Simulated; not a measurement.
# MnF2: the cost of one run

Computed with an electronic-structure code (reference: DFT PBE, plane waves, PAW, scalar-relativistic, collinear spin, unless a step's input says otherwise).

**1. The structure to begin with**

It takes space group P4_2/mnm (No. 136, tetragonal). Conventional cell: a = 5.051 Å, b = 5.051 Å, c = 3.320 Å, α = 90.00°, β = 90.00°, γ = 90.00°. Mn (site symmetry mmm) is surrounded by 6 F at 2.17 Å. F (site symmetry m2m) is surrounded by 3 Mn at 2.17 Å.

Structure file:

```
Mn F
1.0
     5.05092    0.00000    0.00000
     0.00000    5.05092    0.00000
     0.00000    0.00000    3.32023
Mn F
2 4
Direct
  0.00000 0.00000 0.00000
  0.50000 0.50000 0.50000
  0.30400 0.30400 0.00000
  0.69600 0.69600 0.00000
  0.80400 0.19600 0.50000
  0.19600 0.80400 0.50000
```

**2. The reference run**

Input file input.yaml:

```yaml
crystal:
  lattice:
    - [5.05092299, 0.0, 0.0]
    - [0.0, 5.05092299, 0.0]
    - [0.0, 0.0, 3.3202327]
  atoms:
    - { symbol: Mn, position: [0.0, 0.0, 0.0], spin: 4.2 }
    - { symbol: Mn, position: [0.5, 0.5, 0.5], spin: -4.2 }
    - { symbol: F, position: [0.304, 0.304, 0.0] }
    - { symbol: F, position: [0.696, 0.696, 0.0] }
    - { symbol: F, position: [0.804, 0.196, 0.5] }
    - { symbol: F, position: [0.196, 0.804, 0.5] }
kpoints:
  mp_grid: { grid: [4, 4, 5], shift: [0, 0, 0] }
magnetization:
  spin_polarized: true
scf:
  occupations: { method: fermi_dirac }
hamiltonian:
  pseudopotentials: { kind: paw }
  xc: pbe
basis:
  ecutwfc: 420
output:
  forces: true
  stress: true
  eigenvalues: true
```

On the command line:

```bash
> dft run input.yaml --threads 1 --pin off --max-ram 2560MiB --backend cpu --events-out ev --progress --plain --runs-dir out
```

Q: Estimate wall time and peak memory on 1 thread of Arm Neoverse V2, shared host.

About 10 s, with a peak of 0.42 GiB.
